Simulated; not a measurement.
# Rhenium, diamond: HSE06 at the PBE geometry

Aim: see what exact exchange does to the levels, and what it costs. Spin polarisation is left out. The cell comes from an earlier PBE relaxation. Exact exchange is dear, so the k-mesh is coarse, and PBE is run on the same mesh for comparison.

Method: DFT, plane waves (420 eV) with PBE-made PAW files, scalar-relativistic; functionals as named at each step, in the unnamed code.

**1. The starting structure**

Symmetry: Fd-3m, No. 227, cubic system. Conventional cell: a = 5.652 Å, b = 5.652 Å, c = 5.652 Å, α = 90.00°, β = 90.00°, γ = 90.00°. Re (site symmetry -43m) is surrounded by 4 Re at 2.45 Å.

As a file:

```xyz
2
Lattice="0.0000 2.8260 2.8260 2.8260 0.0000 2.8260 2.8260 2.8260 0.0000" Properties=species:S:1:pos:R:3 pbc="T T T"
Re    0.7065    0.7065    0.7065
Re    4.9454    4.9454    4.9454
```

**2. PBE on the coarse mesh**

The run with PBE.

input.yaml reads:

```yaml
crystal:
  lattice:
    - [0.0, 2.8259684059, 2.8259684059]
    - [2.8259684059, 0.0, 2.8259684059]
    - [2.8259684059, 2.8259684059, 0.0]
  atoms:
    - { symbol: Re, position: [0.125, 0.125, 0.125] }
    - { symbol: Re, position: [0.875, 0.875, 0.875] }
hamiltonian:
  xc: pbe
  pseudopotentials:
    kind: paw
    paw:
      Re: "pseudopotentials/Re.paw"
basis:
  ecutwfc: 420
  fft_grid_basis: typed
kpoints:
  mp_grid: { grid: [5, 5, 5], shift: [0, 0, 0] }
magnetization:
  spin_polarized: false
scf:
  occupations: { method: fermi_dirac, width: 0.1 }
output:
  write_density: true
  write_potential: true
  elf: true
  volumetric_format: npy
```

Launch:

```
dft run input.yaml --threads 4 --pin off --max-ram 8192MiB --backend cpu --events-out ev --progress --plain --runs-dir out
```

Standard output:

```text
Warning: RAYON_NUM_THREADS=4 ignored (pool sized by the plan → 4); use --threads N
Engine: dft, x86_64-unknown-linux-gnu
Pseudopotentials: kind: paw
Pseudopotential: Re, paw, valence charge 15, recommended cutoff 420 eV (normal), <dir>
Functional definition: PBE
  parameter kappa = 0.804
  parameter beta = 0.06672455060314922
  exchange = pbe_x(kappa = kappa, mu = beta*pi^2/3)
  correlation = pbe_c(beta = beta)
Crystal: 2 atoms, lattice volume = 45.137 Å³
Basis set: ecut = 420 eV, 893 PW (Γ)
Bands: 19, of which v1, the nominal top of the filled ones, is band 15 counted from 1 (14 counted from 0)
Symmetry: 48 space group operations
Space group: Fd-3m (ITA 227), of the structure as read, at distance tolerance 3.6e-5 Å
k-points: 10 of 125
Non-local potential: Re, projectors of the file, l = 0: 3, l = 1: 2, l = 2: 2, l = 3: 1
PAW form: soft (Blöchl's): semilocal exchange-correlation on the pseudo side does not see the compensation charge
PAW one-centre angular grid: Re, 590 points (default); XC on 64 Gauss nodes
Initial density: superposition of atomic densities (neutral atoms: chi_scale 0, normalization atom), corrected by the library's trained network
Initial wavefunctions: pseudopotential atomic-orbital guess
Functional: x = pbe(κ = 0.804, μ = 0.2195149727645171), c = pbe(β = 0.06672455060314922)
SCF iter   1: F=—  HF=-21732.929073 eV  |F-HF|=—  |Δ(HF+E_count)|=         —  Δρ=5.33e-3  dr2=5.37e-3  ethr=1.77e-3  ⟨swp⟩=5.0  Hψ=788  notcnv=0
preconditioner: auto → Kerker (q_TF=auto, 2.549 Å⁻¹)  [metal: Δε(μ)=0.114 eV  Ē_g=4.887 eV  σ=0.100 eV  W_gap=0.27  n_scr=14 (ndim 8)  ℏωp=20.7 eV  f_vac=0.000  D(μ)=2.00/eV (n_scr^D=14)]
SCF iter   2: F=—  HF=-21732.930730 eV  |F-HF|=—  |Δ(HF+E_count)|=   1.66e-3  Δρ=3.25e-3  dr2=2.22e-3  ethr=1.79e-5  ⟨swp⟩=1.9  Hψ=306  notcnv=0
SCF iter   3: F=—  HF=-21732.931472 eV  |F-HF|=—  |Δ(HF+E_count)|=   7.42e-4  Δρ=4.96e-4  dr2=1.31e-4  ethr=7.40e-6  ⟨swp⟩=2.0  Hψ=222  notcnv=0
SCF iter   4: F=—  HF=-21732.931517 eV  |F-HF|=—  |Δ(HF+E_count)|=   4.52e-5  Δρ=1.77e-4  dr2=2.38e-5  ethr=4.38e-7  ⟨swp⟩=2.0  Hψ=225  notcnv=0
SCF iter   5: F=—  HF=-21732.931520 eV  |F-HF|=—  |Δ(HF+E_count)|=   3.47e-6  Δρ=5.17e-5  dr2=8.95e-7  ethr=7.93e-8  ⟨swp⟩=2.0  Hψ=261  notcnv=0
SCF iter   6: F=-21732.931521 eV  HF=-21732.931521 eV  |F-HF|=1.16e-8  |Δ(HF+E_count)|=   4.25e-7  Δρ=9.78e-6  dr2=3.36e-8  ethr=3.33e-10  ⟨swp⟩=1.0  Hψ=490  notcnv=0
SCF 1 converged in 6 iterations: F = -21732.931521 eV  dr2 = 3.36e-8
SCF converged after 6 iterations
Free energy (F): -21732.931521 eV
Harris-Foulkes:  -21732.931521 eV  (|F-HF|=1.16e-8)
Internal energy: -21732.870125 eV  (E = F + TS)
E sigma→0 (E₀):  -21732.900823 eV
Entropy (-TS):   -0.061395 eV (-30.698 meV/atom)
Fermi energy:    13.972424 eV
--- Per-component energies (eV) ---
  E_band       = -428.915452
  E_kinetic    = 1075.984989
  E_local      = -2687.280450  (includes V_loc(G=0)·N_el)
  E_nonlocal   = 104.850895
  E_hartree    = 984.404694
  E_xc         = -802.717722
  E_vxc        = -601.238533  (∫ρ·V_xc dr)
  E_paw        = -17320.180478  (= ΣΔE_a)
  E_vpaw       = -290.048138  (= ΣTr[D̂ρ^β])
  E_aug_tail   = -0.000155  (compensation charges beyond the density's cutoff)
  E_ewald      = -3087.931899
  E_smearing   = -0.061395  (= −TS)
  E_closure    = 0.000000  (closes the sum)
  Σ components = -21732.931521   (vs F -21732.931521, Δ=0.00e0)
--- Band table (eV; the first three rows and the last of 10) ---
  k-point 0: bands = ["-65.5427", "-65.2180", "-27.8006", "-27.8006", "-27.8006", "-26.8707", "-26.8707", "-26.8707", "7.1318", "10.9684", "10.9684", "11.7144", "11.7144", "11.7144", "14.5914", "14.5914", "14.5914", "18.0388", "18.0388"]
  k-point 1: bands = ["-65.5204", "-65.2409", "-27.8374", "-27.8374", "-27.7930", "-26.8816", "-26.8314", "-26.8314", "7.8303", "10.7798", "10.7798", "11.6174", "12.1178", "12.1178", "13.7495", "14.5845", "14.5845", "17.9198", "17.9198"]
  k-point 2: bands = ["-65.4732", "-65.2891", "-27.8913", "-27.8913", "-27.7819", "-26.8975", "-26.7733", "-26.7733", "9.3269", "11.0255", "11.0255", "11.2983", "11.7915", "11.7915", "12.9874", "15.3460", "15.3460", "17.3990", "17.3990"]
  k-point 9: bands = ["-65.4220", "-65.3409", "-28.0063", "-27.9699", "-27.4923", "-27.1903", "-26.6913", "-26.6567", "10.1676", "10.1958", "10.8668", "11.5418", "12.4064", "12.8071", "13.0832", "14.4328", "16.3791", "16.8450", "18.1138"]
```

Wall time 0.2 s (4 threads of AMD EPYC 9R45 (Zen 5), shared host); peak memory 0.34 GiB.

The maps below are laid out on this run's own conventional cell (a, b, c = 5.652, 5.652, 5.652 Å).

Density in a lattice plane of the grid's cell (edges 5.65 and 5.65 Å, at 0.125 of the third edge), which holds Re.

Ten even steps from ' ' (0.04 e/Å³) to '@' (6.86 e/Å³):
```
      ..                                        
                                                
                                                
                              ..                
                        ....------....          
                        ::==##%%##++::          
                      ..--##@@@@@@##--..        
                      ..--##@@@@@@##--..        
                        ::++##%%##==::          
                        ....------....          
                              ..                
                                                
                                                
      ..                                        
....------....                                  
::==##%%##++::                                  
--##@@@@@@##--..                              ..
--##@@@@@@##--..                              ..
::++##%%##==::                                  
....------....                                  
```
Columns run along the first of these edges and rows up along the second, over one cell in 24 and 20 even steps from the bottom left corner. Atoms in the plane (fractional): Re at (0.12, 0.12), Re at (0.62, 0.62).

ELF in the same plane.

Ten even steps from '0' (0.08) to '9' (0.71):
```
433333455432222222223455
443234444333343334333344
333334333344443234444333
222222223455433333455432
111111123443357775334432
100000123433599999533432
100000123323798689732332
100000123323798689732332
100000123433599999533432
111111123443357775334432
222222223455433333455432
343334333344443234444333
443234444333333334333344
433333455432222222223455
357775334432111111123443
599999533432100000123433
798689732332100000123323
798689732332100000123323
599999533432100000123433
357775334432111111123443
```
Columns run along the first of these edges and rows up along the second, over one cell in 24 and 20 even steps from the bottom left corner. Atoms in the plane (fractional): Re at (0.12, 0.12), Re at (0.62, 0.62).

Both are smooth fields of the valence electrons: close to the nuclei they are not physical.

Maxima of ELF outside the ion cores: 0.55 on the Re–Re line, 1.2 Å from Re.

**3. HSE06, coarse mesh**

The run with HSE06.

Edit input.yaml of step 2 so:

```diff
@@ -9,3 +9,3 @@
 hamiltonian:
-  xc: pbe
+  xc: hse06
   pseudopotentials:
@@ -23,6 +23 @@
   occupations: { method: fermi_dirac, width: 0.1 }
-output:
-  write_density: true
-  write_potential: true
-  elf: true
-  volumetric_format: npy
```

Launch:

```
dft run input.yaml --threads 4 --pin off --max-ram 8192MiB --backend cpu --events-out ev --progress --plain --runs-dir out
```

Standard output:

```text
Warning: RAYON_NUM_THREADS=4 ignored (pool sized by the plan → 4); use --threads N
[... 3 set-up lines as earlier in the session ...]
Functional definition: HSE06
  parameter a = 0.25
  parameter omega = 0.11/bohr
  exchange = pbe_x - a*pbe_x_sr(omega) + a*exact_x_sr(omega)
  correlation = pbe_c
Crystal: 2 atoms, lattice volume = 45.137 Å³
Basis set: ecut = 420 eV, 893 PW (Γ)
Bands: 19, of which v1, the nominal top of the filled ones, is band 15 counted from 1 (14 counted from 0)
[... 2 set-up lines as earlier in the session ...]
k-points: 10 of 125
[... 2 set-up lines as earlier in the session ...]
PAW frozen core: Re, regenerated for the run's functional, and the local potential with it (the file was generated under x = pbe(κ = 0.804, μ = 0.2195149727645171), c = pbe(β = 0.06672455060314922))
[... 3 set-up lines as earlier in the session ...]
Functional: x = pbe(κ = 0.804, μ = 0.2195149727645171), c = pbe(β = 0.06672455060314922), warm-up for x = pbe(κ = 0.804, μ = 0.2195149727645171) + 0.25 (exact − pbe) at short range (hse, ω = 0.20786987370883472 Å⁻¹), c = pbe(β = 0.06672455060314922); HSE06 as pw.x's `hse` composes it (authors' and Libxc's form: `xc: wpbeh`)
SCF iter   1: F=—  HF=-21732.927174 eV  |F-HF|=—  |Δ(HF+E_count)|=         —  Δρ=6.86e-3  dr2=1.43e-2  ethr=1.77e-3  ⟨swp⟩=5.5  Hψ=742  notcnv=0
preconditioner: auto → Kerker (q_TF=auto, 2.549 Å⁻¹)  [metal: Δε(μ)=0.137 eV  Ē_g=4.912 eV  σ=0.100 eV  W_gap=0.32  n_scr=14 (ndim 8)  ℏωp=20.7 eV  f_vac=0.000  D(μ)=1.98/eV (n_scr^D=14)]
SCF iter   2: F=—  HF=-21732.925483 eV  |F-HF|=—  |Δ(HF+E_count)|=   1.69e-3  Δρ=3.80e-3  dr2=5.05e-3  ethr=4.77e-5  ⟨swp⟩=2.8  Hψ=374  notcnv=0
iter 3 solved again at ethr=7.78e-7 eV; its pass at ethr=1.68e-5 eV (dr2=2.34e-4 eV) is discarded
SCF iter   3: F=—  HF=-21732.925536 eV  |F-HF|=—  |Δ(HF+E_count)|=   5.25e-5  Δρ=7.47e-4  dr2=2.42e-4  ethr=7.78e-7  ⟨swp⟩=3.1  Hψ=828  notcnv=0
SCF iter   4: F=—  HF=-21732.925620 eV  |F-HF|=—  |Δ(HF+E_count)|=   8.45e-5  Δρ=3.38e-4  dr2=6.67e-5  ethr=7.78e-7  ⟨swp⟩=3.0  Hψ=467  notcnv=0
SCF iter   5: F=—  HF=-21732.925608 eV  |F-HF|=—  |Δ(HF+E_count)|=   1.20e-5  Δρ=1.25e-4  dr2=9.27e-6  ethr=2.22e-7  ⟨swp⟩=3.0  Hψ=391  notcnv=0
SCF iter   6: F=—  HF=-21732.925609 eV  |F-HF|=—  |Δ(HF+E_count)|=   7.73e-7  Δρ=2.04e-5  dr2=1.00e-7  ethr=3.09e-8  ⟨swp⟩=3.7  Hψ=437  notcnv=0
SCF iter   7: F=—  HF=-21732.925609 eV  |F-HF|=—  |Δ(HF+E_count)|=   7.99e-8  Δρ=2.60e-6  dr2=1.47e-9  ethr=3.34e-10  ⟨swp⟩=3.2  Hψ=499  notcnv=0
SCF iter   8: F=-21732.925609 eV  HF=-21732.925609 eV  |F-HF|=1.82e-11  |Δ(HF+E_count)|=   2.47e-9  Δρ=4.81e-7  dr2=5.44e-11  ethr=4.91e-12  ⟨swp⟩=3.6  Hψ=477  notcnv=0
SCF 1 converged in 8 iterations: F = -21732.925609 eV  dr2 = 5.44e-11
Initial density: handed on by an earlier stage of this run
Initial wavefunctions: those handed on with the density
Functional: x = pbe(κ = 0.804, μ = 0.2195149727645171) + 0.25 (exact − pbe) at short range (hse, ω = 0.20786987370883472 Å⁻¹), c = pbe(β = 0.06672455060314922); HSE06 as pw.x's `hse` composes it (authors' and Libxc's form: `xc: wpbeh`)
Exchange kernel: α = 0.2500, screened, ω = 0.2079 Å⁻¹, Wigner–Seitz truncation, v(0) = 1044.0126 eV·Å³, q-mesh 5×5×5, nearest image of the exchange supercell L = 19.98 Å, pair-density grid 18×18×18, without the augmentation charges, whose exchange is taken in its separable form by FFT convolution over the k-point mesh (sized by the pseudopotential files, 24×24×24 at the most), smooth part of the exact exchange by density-matrix convolution
Frozen-core exchange: fock
iter 1 solved again at ethr=7.22e-5 eV; its pass at ethr=1.00e-1 eV (dr2=2.16e-2 eV) is discarded
SCF iter   1: F=—  HF=-21734.591513 eV  |F-HF|=—  |Δ(HF+E_count)|=         —  Δρ=9.06e-3  dr2=2.59e-2  ethr=7.22e-5  ⟨swp⟩=3.7  Hψ=872  notcnv=0
preconditioner: auto → Kerker (q_TF=auto, 2.549 Å⁻¹)  [metal: Δε(μ)=0.203 eV  Ē_g=5.777 eV  σ=0.100 eV  W_gap=0.43  n_scr=14 (ndim 8)  ℏωp=20.7 eV  f_vac=0.000  D(μ)=1.24/eV (n_scr^D=14)]
SCF iter   2: F=—  HF=-21734.584768 eV  |F-HF|=—  |Δ(HF+E_count)|=   6.75e-3  Δρ=4.86e-3  dr2=9.48e-3  ethr=7.22e-5  ⟨swp⟩=2.0  Hψ=348  notcnv=0
SCF iter   3: F=—  HF=-21734.582446 eV  |F-HF|=—  |Δ(HF+E_count)|=   2.32e-3  Δρ=6.66e-4  dr2=4.14e-3  ethr=2.37e-5  ⟨swp⟩=3.0  Hψ=502  notcnv=0
SCF iter   4: F=—  HF=-21734.601708 eV  |F-HF|=—  |Δ(HF+E_count)|=   1.93e-2  Δρ=1.99e-3  dr2=1.45e-3  ethr=5.04e-7  ⟨swp⟩=5.0  Hψ=682  notcnv=0
SCF iter   5: F=—  HF=-21734.601365 eV  |F-HF|=—  |Δ(HF+E_count)|=   3.43e-4  Δρ=3.49e-4  dr2=3.63e-4  ethr=5.04e-7  ⟨swp⟩=3.6  Hψ=487  notcnv=0
SCF iter   6: F=—  HF=-21734.602736 eV  |F-HF|=—  |Δ(HF+E_count)|=   1.37e-3  Δρ=4.89e-4  dr2=1.00e-4  ethr=2.20e-7  ⟨swp⟩=4.1  Hψ=543  notcnv=0
SCF iter   7: F=-21734.602711 eV  HF=-21734.602712 eV  |F-HF|=2.85e-7  |Δ(HF+E_count)|=   2.47e-5  Δρ=2.24e-5  dr2=1.62e-5  ethr=2.20e-7  ⟨swp⟩=3.0  Hψ=420  notcnv=0
SCF 2 stopped early in 7 iterations: F = -21734.602711 eV  dr2 = 1.62e-5
hybrid outer 1: dexx = +2.651e-2 eV, tail = 7.38e-5 eV
Exchange kernel: α = 0.2500, screened, ω = 0.2079 Å⁻¹, Wigner–Seitz truncation, v(0) = 1044.0126 eV·Å³, q-mesh 5×5×5, nearest image of the exchange supercell L = 19.98 Å, pair-density grid 18×18×18, without the augmentation charges, whose exchange is taken in its separable form by FFT convolution over the k-point mesh (sized by the pseudopotential files, 24×24×24 at the most), smooth part of the exact exchange by density-matrix convolution
Frozen-core exchange: fock
SCF iter   1: F=—  HF=-21734.602729 eV  |F-HF|=—  |Δ(HF+E_count)|=         —  Δρ=1.43e-4  dr2=3.59e-6  ethr=1.23e-6  ⟨swp⟩=3.5  Hψ=449  notcnv=0
preconditioner: auto → Kerker (q_TF=auto, 2.549 Å⁻¹)  [metal: Δε(μ)=0.207 eV  Ē_g=5.790 eV  σ=0.100 eV  W_gap=0.46  n_scr=14 (ndim 8)  ℏωp=20.7 eV  f_vac=0.000  D(μ)=1.04/eV (n_scr^D=8)]
SCF iter   2: F=—  HF=-21734.602732 eV  |F-HF|=—  |Δ(HF+E_count)|=   3.16e-6  Δρ=5.58e-5  dr2=6.99e-7  ethr=9.61e-9  ⟨swp⟩=3.9  Hψ=491  notcnv=0
SCF iter   3: F=—  HF=-21734.602732 eV  |F-HF|=—  |Δ(HF+E_count)|=   1.57e-7  Δρ=2.31e-5  dr2=1.10e-7  ethr=1.69e-9  ⟨swp⟩=3.0  Hψ=392  notcnv=0
iter 4 solved again at ethr=3.31e-12 eV; its pass at ethr=2.50e-10 eV (dr2=9.94e-10 eV) is discarded
SCF iter   4: F=-21734.602732 eV  HF=-21734.602732 eV  |F-HF|=2.40e-10  |Δ(HF+E_count)|=   3.17e-8  Δρ=2.07e-6  dr2=3.71e-8  ethr=3.31e-12  ⟨swp⟩=3.6  Hψ=893  notcnv=0
SCF 3 converged in 4 iterations: F = -21734.602732 eV  dr2 = 3.71e-8
hybrid outer 2: dexx = +5.192e-6 eV, tail = 1.06e-7 eV, Δε = 4.87e-3 eV (about 2.04e-4 eV left of the loop's levels)
hybrid SCF converged: 2 outer / 11 inner (+8 warm-up), last move |dexx| = 5.19e-6 eV, tail = 1.06e-7 eV
Stability not checked: this state was not tested for a lower state beside it, because the functional holds exact exchange (a hybrid, or Hartree-Fock), whose exchange loop this test does not read (fock_operator; see scf.lower_state_search)
Free energy (F): -21734.602733 eV
Frozen-core exchange: fock
Harris-Foulkes:  -21734.602733 eV  (|F-HF|=2.40e-10)
Internal energy: -21734.567062 eV  (E = F + TS)
E sigma→0 (E₀):  -21734.584897 eV
Entropy (-TS):   -0.035671 eV (-17.835 meV/atom)
Fermi energy:    13.698858 eV
--- Per-component energies (eV) ---
  E_band       = -492.288598
  E_kinetic    = 1072.670658
  E_local      = -2674.829287  (includes V_loc(G=0)·N_el)
  E_nonlocal   = 106.025197
  E_hartree    = 976.851429
  E_xc         = -632.405533
  E_vxc        = -473.676643  (∫ρ·V_xc dr)
  E_exx        = -89.928006  (= α·E_x^exact, valence–valence)
  E_paw        = -17399.790987  (= ΣΔE_a)
  E_vpaw       = -296.325267  (= ΣTr[D̂ρ^β])
  E_aug_tail   = -0.000153  (compensation charges beyond the density's cutoff)
  E_ewald      = -3087.931899
  E_core_change = -5.228480  (= ΣΔE_core)
  E_smearing   = -0.035671  (= −TS)
  E_closure    = -0.000000  (closes the sum)
  Σ components = -21734.602733   (vs F -21734.602733, Δ=-3.64e-12)
--- Band table (eV; the first three rows and the last of 10) ---
  k-point 0: bands = ["-69.9597", "-69.5800", "-30.8405", "-30.8405", "-30.8405", "-29.7801", "-29.7801", "-29.7801", "6.0050", "10.2112", "10.2112", "10.8117", "10.8117", "10.8117", "14.6054", "14.6054", "14.6054", "18.6287"]
  k-point 1: bands = ["-69.9336", "-69.6068", "-30.8846", "-30.8846", "-30.8368", "-29.7909", "-29.7333", "-29.7333", "6.7940", "9.9442", "9.9442", "10.7454", "11.3507", "11.3507", "13.5569", "14.5908", "14.5908", "18.4565"]
  k-point 2: bands = ["-69.8783", "-69.6630", "-30.9491", "-30.9491", "-30.8341", "-29.8058", "-29.6640", "-29.6640", "8.4683", "10.2357", "10.2357", "10.5419", "11.0549", "11.0549", "12.4836", "15.4190", "15.4190", "17.7760"]
  k-point 9: bands = ["-69.8184", "-69.7235", "-31.0891", "-31.0436", "-30.4942", "-30.1469", "-29.5674", "-29.5269", "9.2785", "9.3172", "10.1236", "10.7787", "11.8449", "12.3068", "12.5589", "14.2891", "16.5471", "17.0980"]
  guard bands above this table: 1 of the run's 19 bands, where the rule asks 2: the bands that hold charge and the lowest empty level above them stay in the table. The solve was not asked for them (output.publish_guard_bands: true or output.eigenvalues: true publishes all)
```

Wall time 2.6 s (4 threads of AMD EPYC 9R45 (Zen 5), shared host); peak memory 0.86 GiB.

**4. Side by side**

```tsv
functional	gap on the mesh	Fermi energy (eV)	SCF cycles	exchange loops	CPU time
PBE	none (levels filled in part)	13.972	6	-	0.44 s
HSE06	none (levels filled in part)	13.699	19	2	7 s
```

**5. Results**

| quantity | value |
| --- | --- |
| PBE: gap | none (levels filled in part) |
| HSE06: gap | none (levels filled in part) |
| HSE06: SCF cycles, exchange loops | 19, 2 |
| HSE06: CPU time over that of PBE | 16 |
| HSE06: relative to hcp | +1781 meV/atom |

**Reading.** Both PBE and HSE06 leave levels filled in part. HSE06 cost 16 times the CPU time of PBE. The exchange operator of HSE06 was renewed in 2 outer loops. To compare with dense-mesh energies, the change of PBE from this mesh and smearing to its dense run (-11.5 meV/atom, from a run not shown) is added. Under HSE06 it lies 1781 meV/atom above hcp (computed apart in the same way); on such meshes a few tens of meV are uncertain for metals. Absolute energies differ from functional to functional, by eV per atom at times, and say nothing by themselves.
